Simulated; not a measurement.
# TbSi2: what a guessed cell relaxes into

The task: take a trial cell of TbSi2 to zero force and stress.

Computed with an electronic-structure code (DFT PBE, scalar-relativistic, plane waves, PAW; 4f electrons in the core of a trivalent norm-conserving potential, unless a step's input says otherwise).

1 further run of the same task is left out (it didn't finish).

## 1. Starting point

The structure is hexagonal, space group P6/mmm (No. 191). The conventional cell has a = 4.139 Å, b = 4.139 Å, c = 4.554 Å, α = 90.00°, β = 90.00°, γ = 120.00°. Around Tb (site symmetry 6/mmm) lie 12 Si at 3.30 Å. Si (site symmetry -6m2) is surrounded by 3 Si at 2.39 Å and 6 Tb at 3.30 Å.

As a file:

```
CELL_PARAMETERS angstrom
4.13885 0.00000 0.00000
-2.06942 3.58435 0.00000
0.00000 0.00000 4.55368
ATOMIC_POSITIONS crystal
Tb 0.00000 0.00000 0.00000
Si 0.33333 0.66667 0.50000
Si 0.66667 0.33333 0.50000
```

Recipe of the guess: species swapped into a database cell of BaSi2 (P6/mmm, No. 191), with Tb on the Ba sites. Lengths come from tabulated atomic sizes and are only a guess.

## 2. The guess as it stands, on a coarse mesh

input.yaml

```yaml
crystal:
  lattice:
    - [4.13884929, 0.0, 0.0]
    - [-2.06942465, 3.58434863, 0.0]
    - [0.0, 0.0, 4.55367755]
  atoms:
    - { symbol: Tb, position: [0.0, 0.0, 0.0] }
    - { symbol: Si, position: [0.33333333, 0.66666667, 0.5] }
    - { symbol: Si, position: [0.66666667, 0.33333333, 0.5] }
basis:
  ecutwfc: 690
kpoints:
  mp_grid: { grid: [6, 6, 4] }
hamiltonian:
  xc: pbe
  pseudopotentials:
    kind: paw
    paw: { Tb: "pseudopotentials/pbe/nc/lanthanide_3plus/Tb.nc.paw" }
scf:
  occupations: { method: gaussian, width: 0.1 }
  lower_state_search: "off"
output:
  forces: true
  stress: true
  eigenvalues: true
```

Command:

```sh
> dft run input.yaml --threads 1 --pin off --max-ram 2560MiB --backend cpu --events-out ev --progress --plain --runs-dir out
```

Log:

```text
[... 32 lines left out ...]
SCF 1 converged in 7 iterations: F = -2433.242363 eV  dr2 = 6.39e-8
SCF converged after 7 iterations
Free energy (F): -2433.242363 eV
Harris-Foulkes:  -2433.242363 eV  (|F-HF|=5.50e-8)
Internal energy: -2433.233399 eV  (E = F + TS)
E sigma→0 (E₀):  -2433.237881 eV
Entropy (-TS):   -0.008963 eV (-2.988 meV/atom)
Fermi energy:    9.573226 eV
--- Per-component energies (eV) ---
  E_band       = -106.259664
  E_kinetic    = 356.762847
  E_local      = -609.445645  (includes V_loc(G=0)·N_el)
  E_nonlocal   = 81.904865
  E_hartree    = 179.321975
  E_xc         = -402.699605
  E_vxc        = -289.578308  (∫ρ·V_xc dr)
  E_paw        = -1025.088862  (= ΣΔE_a)
  E_vpaw       = -4.543285  (= ΣTr[D̂ρ^β])
  E_aug_tail   = 0.000002  (compensation charges beyond the density's cutoff)
  E_ewald      = -1013.988976
  E_smearing   = -0.008963  (= −TS)
  E_closure    = -0.000000  (closes the sum)
  Σ components = -2433.242363   (vs F -2433.242363, Δ=0.00e0)
--- Forces (eV/Å), atoms counted from 1 ---
  atom   1  Tb     0.00000000     0.00000000     0.00000000
  atom   2  Si    -0.00000000     0.00000000     0.00000000
  atom   3  Si     0.00000000    -0.00000000     0.00000000
  max |Σ_I F_I| component: 7.40e-17 eV/Å
--- Stress (GPa, compression-positive) ---
       -6.567243      -0.000000       0.000000
       -0.000000      -6.567243       0.000000
        0.000000       0.000000     -14.185901
  P = ⅓ Tr σ = -9.1068 GPa (-91.068 kbar)
--- Band table (eV; the first three rows and the last of 21) ---
  k-point 0: bands = ["-37.2430", "-13.9146", "-13.8382", "-13.8382", "-2.2190", "6.4961", "6.5347", "6.5347", "7.7846", "8.3172", "10.6720", "10.6720", "11.6678", "11.6678"]
  k-point 1: bands = ["-37.2426", "-13.9401", "-13.8365", "-13.8365", "-1.9522", "4.7395", "6.7551", "6.7551", "8.5139", "9.4736", "9.4736", "9.6400", "11.0485", "11.0485"]
  k-point 2: bands = ["-37.2423", "-13.9655", "-13.8348", "-13.8348", "-1.6406", "3.7281", "7.0390", "7.0390", "8.7555", "8.9293", "8.9293", "10.2142", "10.2142", "11.1048"]
  k-point 20: bands = ["-37.2365", "-13.9287", "-13.9238", "-13.9238", "0.7448", "0.7448", "4.4683", "6.8267", "6.8267", "10.2941", "11.8951", "11.8951", "12.6275", "13.2917"]
```

Wall time 2.1 s (1 thread of Arm Neoverse V2, shared host); peak memory 0.32 GiB.

Read-out: pressure -9.1 GPa, largest force 0.00 eV/Å, gap on this mesh none (metal). A cheap, loose relaxation comes first.

## 3. A loose first relaxation

Changes to input.yaml since step 2:

```diff
@@ -25 +25,6 @@
   eigenvalues: true
+relax:
+  adjacent_minimum: "off"
+  f_tol: 0.04
+  max_steps: 70
+  cell: { stress_tol: 0.4 }
```

Command:

```sh
> dft run input.yaml --threads 1 --pin off --max-ram 2560MiB --backend cpu --events-out ev --progress --plain --runs-dir out
```

Log:

```text
Warning: RAYON_NUM_THREADS=1 ignored (pool sized by the plan → 1); use --threads N
Tb: read from a norm-conserving record beside PAW files; such a site has no one-centre terms, and under a hybrid no exact exchange with its core (scaled_semilocal), whatever hamiltonian.pseudopotentials.frozen_core_exchange says
Engine: dft, aarch64-unknown-linux-gnu
Pseudopotentials: kind: paw
Pseudopotential: Tb, nc, valence charge 11, recommended cutoff 680.284656 eV (normal), <dir>
Pseudopotential: Si, paw, valence charge 4, recommended cutoff 420 eV (normal), Si.paw
Functional definition: PBE
  parameter kappa = 0.804
  parameter beta = 0.06672455060314922
  exchange = pbe_x(kappa = kappa, mu = beta*pi^2/3)
  correlation = pbe_c(beta = beta)
Crystal: 3 atoms, lattice volume = 67.554 Å³
Basis set: ecut = 690 eV, 2809 PW (Γ), exchange–correlation on 72×72×80 points (8 copies of the dense FFT grid, shifted against one another)
Bands: 14, of which v1, the nominal top of the filled ones, is band 10 counted from 1 (9 counted from 0)
Symmetry: 24 space group operations
Space group: P6/mmm (ITA 191), of the structure as read, at distance tolerance 4.1e-5 Å
k-points: 21 of 144
Non-local potential: Tb, projectors of the file, l = 0: 2, l = 1: 2, l = 2: 2, l = 3: 1
Non-local potential: Si, projectors of the file, l = 0: 2, l = 1: 2, l = 2: 2
PAW form: soft (Blöchl's): semilocal exchange-correlation on the pseudo side does not see the compensation charge
PAW one-centre angular grid: Si, 110 points (default); XC on 64 Gauss nodes
Initial density: superposition of atomic densities (chi_scale 0.1, normalization cell)
Initial wavefunctions: pseudopotential atomic-orbital guess
Functional: x = pbe(κ = 0.804, μ = 0.2195149727645171), c = pbe(β = 0.06672455060314922)
SCF iter   1: F=—  HF=-2433.522635 eV  |F-HF|=—  |Δ(HF+E_count)|=         —  Δρ=2.58e-2  dr2=1.05e0  ethr=3.10e-3  ⟨swp⟩=5.8  Hψ=1794  notcnv=0
preconditioner: auto → none  [metal: Δε(μ)=0.037 eV  Ē_g=7.159 eV  σ=0.100 eV  W_gap=0.21  n_scr=8 (ndim 8)  ℏωp=15.0 eV  f_vac=0.000  D(μ)=3.12/eV (n_scr^D=22)  sad-step TF]
SCF iter   2: F=—  HF=-2433.327318 eV  |F-HF|=—  |Δ(HF+E_count)|=   1.95e-1  Δρ=1.58e-2  dr2=3.54e-1  ethr=3.10e-3  ⟨swp⟩=2.5  Hψ=588  notcnv=0  defer=1
SCF iter   3: F=—  HF=-2433.241750 eV  |F-HF|=—  |Δ(HF+E_count)|=   8.56e-2  Δρ=1.09e-3  dr2=1.13e-3  ethr=1.87e-3  ⟨swp⟩=3.2  Hψ=557  notcnv=0  defer=4
SCF iter   4: F=—  HF=-2433.242401 eV  |F-HF|=—  |Δ(HF+E_count)|=   6.51e-4  Δρ=4.18e-4  dr2=1.10e-4  ethr=5.94e-6  ⟨swp⟩=2.8  Hψ=614  notcnv=0  defer=5
SCF iter   5: F=—  HF=-2433.242365 eV  |F-HF|=—  |Δ(HF+E_count)|=   3.59e-5  Δρ=8.09e-5  dr2=7.16e-6  ethr=5.78e-7  ⟨swp⟩=2.0  Hψ=478  notcnv=0  defer=5
SCF iter   6: F=—  HF=-2433.242363 eV  |F-HF|=—  |Δ(HF+E_count)|=   2.03e-6  Δρ=1.85e-5  dr2=6.00e-7  ethr=3.77e-8  ⟨swp⟩=2.7  Hψ=457  notcnv=0  defer=5
SCF iter   7: F=-2433.242363 eV  HF=-2433.242363 eV  |F-HF|=5.48e-8  |Δ(HF+E_count)|=   1.53e-7  Δρ=6.17e-6  dr2=6.37e-8  ethr=5.26e-10  ⟨swp⟩=8.2  Hψ=1662  notcnv=0
SCF 1 converged in 7 iterations: F = -2433.242363 eV  dr2 = 6.37e-8
relax step   1: F+E_penalty+E_count = -2433.24236273 eV  Δ(F+E_penalty+E_count) = +0.000e0 eV  max|allowed force component| = 3.454e-16 eV/Å  Δτ_max = 0.0000 Å  P = -9.107 GPa  Ω = 67.554 Å³  (7 SCF iters, dr2 threshold 1.00e-7 eV, accepted)
Crystal: 3 atoms, lattice volume = 62.713 Å³
Basis set: ecut = 690 eV, 2557 PW (Γ), exchange–correlation on 72×72×80 points (8 copies of the dense FFT grid, shifted against one another)
Initial density: handed on by an earlier stage of this run
Initial wavefunctions: those handed on with the density
iter 1 solved again at ethr=1.20e-5 eV; its pass at ethr=3.10e-3 eV (dr2=2.27e-3 eV) is discarded
SCF iter   1: F=—  HF=-2433.540114 eV  |F-HF|=—  |Δ(HF+E_count)|=         —  Δρ=1.78e-3  dr2=2.54e-3  ethr=1.20e-5  ⟨swp⟩=2.9  Hψ=2547  notcnv=0
preconditioner: auto → none  [insulator: Δε(μ)=0.238 eV  Ē_g=7.090 eV  σ=0.100 eV  W_gap=0.88  n_scr=8 (ndim 8)  ℏωp=15.6 eV  f_vac=0.000  D(μ)=0.94/eV (n_scr^D=2)  ε∞_Penn≈5.8]
SCF iter   2: F=—  HF=-2433.539235 eV  |F-HF|=—  |Δ(HF+E_count)|=   8.78e-4  Δρ=7.18e-4  dr2=2.58e-4  ethr=1.20e-5  ⟨swp⟩=2.3  Hψ=402  notcnv=0
SCF iter   3: F=—  HF=-2433.539161 eV  |F-HF|=—  |Δ(HF+E_count)|=   7.49e-5  Δρ=2.74e-4  dr2=7.25e-5  ethr=1.36e-6  ⟨swp⟩=2.8  Hψ=496  notcnv=0
SCF iter   4: F=—  HF=-2433.539142 eV  |F-HF|=—  |Δ(HF+E_count)|=   1.83e-5  Δρ=7.95e-5  dr2=3.50e-6  ethr=3.82e-7  ⟨swp⟩=2.3  Hψ=410  notcnv=0
SCF iter   5: F=-2433.539142 eV  HF=-2433.539142 eV  |F-HF|=3.52e-8  |Δ(HF+E_count)|=   1.79e-7  Δρ=1.19e-5  dr2=5.15e-8  ethr=1.58e-9  ⟨swp⟩=5.6  Hψ=1757  notcnv=0
SCF 2 converged in 5 iterations: F = -2433.539142 eV  dr2 = 5.15e-8
relax step   2: F+E_penalty+E_count = -2433.53914203 eV  Δ(F+E_penalty+E_count) = -2.968e-1 eV  max|allowed force component| = 4.564e-16 eV/Å  Δτ_max = 0.0000 Å  P = -5.427 GPa  Ω = 62.713 Å³  energy of the carried Pulay correction = +1.299e-4 eV  (5 SCF iters, dr2 threshold 3.00e-7 eV, accepted)
Crystal: 3 atoms, lattice volume = 58.584 Å³
Basis set: ecut = 690 eV, 2411 PW (Γ), exchange–correlation on 72×72×80 points (8 copies of the dense FFT grid, shifted against one another)
iter 1 solved again at ethr=1.65e-5 eV; its pass at ethr=3.10e-3 eV (dr2=3.14e-3 eV) is discarded
SCF iter   1: F=—  HF=-2433.675740 eV  |F-HF|=—  |Δ(HF+E_count)|=         —  Δρ=2.01e-3  dr2=3.40e-3  ethr=1.65e-5  ⟨swp⟩=2.3  Hψ=2502  notcnv=0
preconditioner: auto → none  [insulator: Δε(μ)=0.127 eV  Ē_g=7.378 eV  σ=0.100 eV  W_gap=0.56  n_scr=8 (ndim 8)  ℏωp=16.1 eV  f_vac=0.000  D(μ)=0.79/eV (n_scr^D=2)  ε∞_Penn≈5.8]
SCF iter   2: F=—  HF=-2433.674616 eV  |F-HF|=—  |Δ(HF+E_count)|=   1.12e-3  Δρ=7.43e-4  dr2=2.73e-4  ethr=1.65e-5  ⟨swp⟩=2.4  Hψ=420  notcnv=0
SCF iter   3: F=—  HF=-2433.674535 eV  |F-HF|=—  |Δ(HF+E_count)|=   8.07e-5  Δρ=3.38e-4  dr2=5.09e-5  ethr=1.44e-6  ⟨swp⟩=2.9  Hψ=497  notcnv=0
SCF iter   4: F=—  HF=-2433.674526 eV  |F-HF|=—  |Δ(HF+E_count)|=   9.02e-6  Δρ=7.56e-5  dr2=2.35e-6  ethr=2.68e-7  ⟨swp⟩=2.3  Hψ=412  notcnv=0
SCF iter   5: F=-2433.674527 eV  HF=-2433.674527 eV  |F-HF|=1.46e-8  |Δ(HF+E_count)|=   2.17e-7  Δρ=8.71e-6  dr2=2.28e-8  ethr=1.58e-9  ⟨swp⟩=7.8  Hψ=1757  notcnv=0
SCF 3 converged in 5 iterations: F = -2433.674527 eV  dr2 = 2.28e-8
relax step   3: F+E_penalty+E_count = -2433.67452663 eV  Δ(F+E_penalty+E_count) = -1.354e-1 eV  max|allowed force component| = 3.084e-16 eV/Å  Δτ_max = 0.0000 Å  P = -0.757 GPa  Ω = 58.584 Å³  energy of the carried Pulay correction = +2.489e-4 eV  (5 SCF iters, dr2 threshold 3.00e-7 eV, accepted)
Crystal: 3 atoms, lattice volume = 57.768 Å³
iter 1 solved again at ethr=8.81e-6 eV; its pass at ethr=3.10e-3 eV (dr2=1.67e-3 eV) is discarded
SCF iter   1: F=—  HF=-2433.682447 eV  |F-HF|=—  |Δ(HF+E_count)|=         —  Δρ=1.38e-3  dr2=1.78e-3  ethr=8.81e-6  ⟨swp⟩=2.0  Hψ=2368  notcnv=0
preconditioner: auto → none  [insulator: Δε(μ)=0.155 eV  Ē_g=7.406 eV  σ=0.100 eV  W_gap=0.57  n_scr=8 (ndim 8)  ℏωp=16.2 eV  f_vac=0.000  D(μ)=1.13/eV (n_scr^D=8)  ε∞_Penn≈5.8]
SCF iter   2: F=—  HF=-2433.681934 eV  |F-HF|=—  |Δ(HF+E_count)|=   5.13e-4  Δρ=4.58e-4  dr2=1.33e-4  ethr=8.81e-6  ⟨swp⟩=2.5  Hψ=420  notcnv=0
SCF iter   3: F=—  HF=-2433.681906 eV  |F-HF|=—  |Δ(HF+E_count)|=   2.79e-5  Δρ=2.27e-4  dr2=1.90e-5  ethr=7.02e-7  ⟨swp⟩=2.7  Hψ=479  notcnv=0
SCF iter   4: F=—  HF=-2433.681907 eV  |F-HF|=—  |Δ(HF+E_count)|=   8.01e-7  Δρ=1.01e-4  dr2=4.10e-6  ethr=1.00e-7  ⟨swp⟩=1.9  Hψ=322  notcnv=0
SCF iter   5: F=-2433.681907 eV  HF=-2433.681907 eV  |F-HF|=1.88e-8  |Δ(HF+E_count)|=   2.78e-8  Δρ=2.31e-5  dr2=1.82e-7  ethr=1.58e-9  ⟨swp⟩=5.0  Hψ=1541  notcnv=0
SCF 4 converged in 5 iterations: F = -2433.681907 eV  dr2 = 1.82e-7
relax step   4: F+E_penalty+E_count = -2433.68190692 eV  Δ(F+E_penalty+E_count) = -7.380e-3 eV  max|allowed force component| = 2.961e-16 eV/Å  Δτ_max = 0.0000 Å  P = +0.089 GPa  Ω = 57.768 Å³  energy of the carried Pulay correction = +2.739e-4 eV  (5 SCF iters, dr2 threshold 3.00e-7 eV, accepted)
Crystal: 3 atoms, lattice volume = 57.883 Å³
Basis set: ecut = 690 eV, 2399 PW (Γ), exchange–correlation on 72×72×80 points (8 copies of the dense FFT grid, shifted against one another)
iter 1 solved again at ethr=4.74e-7 eV; its pass at ethr=3.10e-3 eV (dr2=9.02e-5 eV) is discarded
SCF iter   1: F=—  HF=-2433.682685 eV  |F-HF|=—  |Δ(HF+E_count)|=         —  Δρ=3.34e-4  dr2=1.04e-4  ethr=4.74e-7  ⟨swp⟩=3.0  Hψ=2299  notcnv=0
preconditioner: auto → none  [insulator: Δε(μ)=0.156 eV  Ē_g=7.417 eV  σ=0.100 eV  W_gap=0.51  n_scr=8 (ndim 8)  ℏωp=16.2 eV  f_vac=0.000  D(μ)=1.02/eV (n_scr^D=8)  ε∞_Penn≈5.8]
SCF iter   2: F=—  HF=-2433.682653 eV  |F-HF|=—  |Δ(HF+E_count)|=   3.20e-5  Δρ=1.11e-4  dr2=8.27e-6  ethr=4.74e-7  ⟨swp⟩=2.3  Hψ=415  notcnv=0
SCF iter   3: F=—  HF=-2433.682651 eV  |F-HF|=—  |Δ(HF+E_count)|=   2.02e-6  Δρ=5.44e-5  dr2=1.16e-6  ethr=4.35e-8  ⟨swp⟩=2.9  Hψ=477  notcnv=0
SCF iter   4: F=-2433.682651 eV  HF=-2433.682651 eV  |F-HF|=4.70e-8  |Δ(HF+E_count)|=   3.82e-8  Δρ=2.38e-5  dr2=2.39e-7  ethr=1.58e-9  ⟨swp⟩=6.7  Hψ=1489  notcnv=0
SCF 5 converged in 4 iterations: F = -2433.682651 eV  dr2 = 2.39e-7
relax step   5: F+E_penalty+E_count = -2433.68265107 eV  Δ(F+E_penalty+E_count) = -7.442e-4 eV  max|allowed force component| = 2.714e-16 eV/Å  Δτ_max = 0.0000 Å  P = +0.003 GPa  Ω = 57.883 Å³  energy of the carried Pulay correction = +2.702e-4 eV  (4 SCF iters, dr2 threshold 3.00e-7 eV, accepted)
Basis set: ecut = 690 eV, 2399 PW (Γ), exchange–correlation on 72×72×72 points (8 copies of the dense FFT grid, shifted against one another)
Initial wavefunctions: pseudopotential atomic-orbital guess (no wavefunctions were taken with the density)
iter 1 solved again at ethr=1.06e-7 eV; its pass at ethr=3.10e-3 eV (dr2=2.01e-5 eV) is discarded
SCF iter   1: F=—  HF=-2433.682516 eV  |F-HF|=—  |Δ(HF+E_count)|=         —  Δρ=3.84e-5  dr2=2.65e-7  ethr=1.06e-7  ⟨swp⟩=4.4  Hψ=2862  notcnv=0
preconditioner: auto → none  [insulator: Δε(μ)=0.154 eV  Ē_g=7.414 eV  σ=0.100 eV  W_gap=0.51  n_scr=8 (ndim 8)  ℏωp=16.2 eV  f_vac=0.000  D(μ)=1.02/eV (n_scr^D=8)  ε∞_Penn≈5.8]
SCF iter   2: F=—  HF=-2433.682517 eV  |F-HF|=—  |Δ(HF+E_count)|=   9.74e-7  Δρ=1.87e-5  dr2=4.50e-8  ethr=1.39e-9  ⟨swp⟩=2.9  Hψ=510  notcnv=0
SCF iter   3: F=—  HF=-2433.682517 eV  |F-HF|=—  |Δ(HF+E_count)|=   1.13e-7  Δρ=3.84e-6  dr2=5.02e-9  ethr=2.37e-10  ⟨swp⟩=2.0  Hψ=457  notcnv=0
SCF iter   4: F=-2433.682517 eV  HF=-2433.682517 eV  |F-HF|=2.77e-11  |Δ(HF+E_count)|=   3.22e-9  Δρ=8.49e-7  dr2=3.43e-10  ethr=1.01e-11  ⟨swp⟩=6.6  Hψ=1429  notcnv=0
SCF 6 converged in 4 iterations: F = -2433.682517 eV  dr2 = 3.43e-10
relax step   6: F+E_penalty+E_count = -2433.68251713 eV  Δ(F+E_penalty+E_count) = +1.339e-4 eV  max|allowed force component| = 3.516e-16 eV/Å  Δτ_max = 0.0000 Å  P = +0.001 GPa  Ω = 57.883 Å³  stress off target by 4.80e-3 GPa  SCF on the basis re-selected at this cell (its energy is not comparable with the rows above)  (4 SCF iters)
basis re-selected at this cell: Δ(F+E_penalty+E_count) = +1.339e-4 eV, ΔP = -0.002 GPa vs the last step (what re-selecting the basis moved, of the pressure what is left beyond the Pulay correction that the steps carried, after the strain that the cell walked since its last selection, with what the two solves' SCF thresholds leave and, on support functions, any second-order correction that the steps lacked; it is no measure of the basis error at this ecutwfc). The dense FFT grid was sized anew with the basis: this SCF ran on 36×36×36 points, the steps before it on 36×36×40, so part of this shift can come from that change (see relax.cell in the input reference). This SCF's stress stands 4.80e-3 GPa from its target on what of the cell is left free (relax.cell.stress_tol is 4.00e-1 GPa) and its largest allowed force component is 3.52e-16 eV/Å (relax.f_tol is 4.00e-2 eV/Å): within both
SCF converged after 4 iterations
Free energy (F): -2433.682517 eV
Harris-Foulkes:  -2433.682517 eV  (|F-HF|=2.77e-11)
Internal energy: -2433.677403 eV  (E = F + TS)
E sigma→0 (E₀):  -2433.679960 eV
Entropy (-TS):   -0.005114 eV (-1.705 meV/atom)
Fermi energy:    11.257435 eV
--- Per-component energies (eV) ---
  E_band       = -69.480390
  E_kinetic    = 364.756866
  E_local      = -546.203640  (includes V_loc(G=0)·N_el)
  E_nonlocal   = 82.922268
  E_hartree    = 164.054244
  E_xc         = -406.194823
  E_vxc        = -294.241184  (∫ρ·V_xc dr)
  E_paw        = -1025.423496  (= ΣΔE_a)
  E_vpaw       = -4.823006  (= ΣTr[D̂ρ^β])
  E_aug_tail   = 0.000002  (compensation charges beyond the density's cutoff)
  E_ewald      = -1067.588825
  E_smearing   = -0.005114  (= −TS)
  E_closure    = 0.000000  (closes the sum)
  Σ components = -2433.682517   (vs F -2433.682517, Δ=0.00e0)
--- Forces (eV/Å), atoms counted from 1 ---
  atom   1  Tb     0.00000000    -0.00000000     0.00000000
  atom   2  Si     0.00000000     0.00000000     0.00000000
  atom   3  Si     0.00000000    -0.00000000     0.00000000
  max |Σ_I F_I| component: 3.94e-31 eV/Å
--- Stress (GPa, compression-positive) ---
       -0.000831       0.000000       0.000000
        0.000000      -0.000831      -0.000000
       -0.000000      -0.000000       0.004799
  P = ⅓ Tr σ = 0.0010 GPa (0.010 kbar)
--- Band table (eV; the first three rows and the last of 21) ---
  k-point 0: bands = ["-34.7255", "-11.4682", "-11.4163", "-11.4163", "-0.9548", "7.7819", "7.7819", "8.9780", "9.6743", "10.0634", "12.3617", "12.3617", "13.8455", "13.8455"]
  k-point 1: bands = ["-34.7231", "-11.5651", "-11.4081", "-11.4081", "-0.4758", "6.5346", "8.1444", "8.1444", "10.4412", "10.7938", "10.7938", "12.0335", "13.1825", "13.1825"]
  k-point 2: bands = ["-34.7207", "-11.6587", "-11.3999", "-11.3999", "0.1241", "5.1225", "8.6713", "8.6713", "10.0541", "10.0541", "11.0032", "11.8151", "11.8151", "13.8337"]
  k-point 20: bands = ["-34.7124", "-11.5854", "-11.5250", "-11.5250", "2.2164", "2.2164", "6.2898", "8.3240", "8.3240", "12.5009", "13.8332", "13.8332", "15.4464", "15.5642"]
--- Relaxed structure (5 steps of the walk, 5 accepted, 1 SCFs on fresh bases) ---
  F+E_penalty+E_count = -2433.68251713 eV   max|allowed force component| = 3.516e-16 eV/Å   (the final SCF, on the basis selected at the relaxed cell)
  cell:  # Å, volume = 57.8835 Å³
    - [4.06980863998347, 2.838597322583253e-9, 0.0]
    - [-2.034904322450032, 3.524557669347783, 0.0]
    - [0.0, 0.0, 4.035300030642639]
  atoms:
    - { symbol: Tb, position: [-1.7034251961355146e-34, -5.373165781858857e-35, 0.0] }
    - { symbol: Si, position: [0.33333333333333337, 0.6666666666666667, 0.5] }
    - { symbol: Si, position: [0.6666666666666666, 0.3333333333333333, 0.5] }
```

Run time: 13 s. Hardware: 1 thread of Arm Neoverse V2, shared host; peak memory 0.34 GiB.

The steps of the relaxation:

| step | energy from step 1 (eV/cell) | largest force component (eV/Å) | pressure (GPa) | volume (Å³) |
| --- | --- | --- | --- | --- |
| 1 | 0.0000 | 0.0000 | -9.11 | 67.55 |
| 2 | -0.2968 | 0.0000 | -5.43 | 62.71 |
| 3 | -0.4322 | 0.0000 | -0.76 | 58.58 |
| 4 | -0.4395 | 0.0000 | 0.09 | 57.77 |
| 5 | -0.4403 | 0.0000 | 0.00 | 57.88 |
| 6 | -0.4402 | 0.0000 | 0.00 | 57.88 |

Step 1 is the start. Step 6 repeats the geometry before it on a plane-wave basis chosen anew for that cell, so its energy need not be comparable with the rows above.

|  | before | after | change |
| --- | --- | --- | --- |
| a (Å) | 4.139 | 4.070 | -1.7 % |
| b (Å) | 4.139 | 4.070 | -1.7 % |
| c (Å) | 4.554 | 4.035 | -11.4 % |
| volume (Å³/atom) | 22.52 | 19.29 | -14.3 % |
| shortest distance (Å) | 2.390 | 2.350 | -1.7 % |
| space group (0.01 Å) | P6/mmm | P6/mmm | same |

Forces and stress were held to the start's 24 operations: a distortion of lower symmetry was not tested.

(Continued in part 2 of 2.)
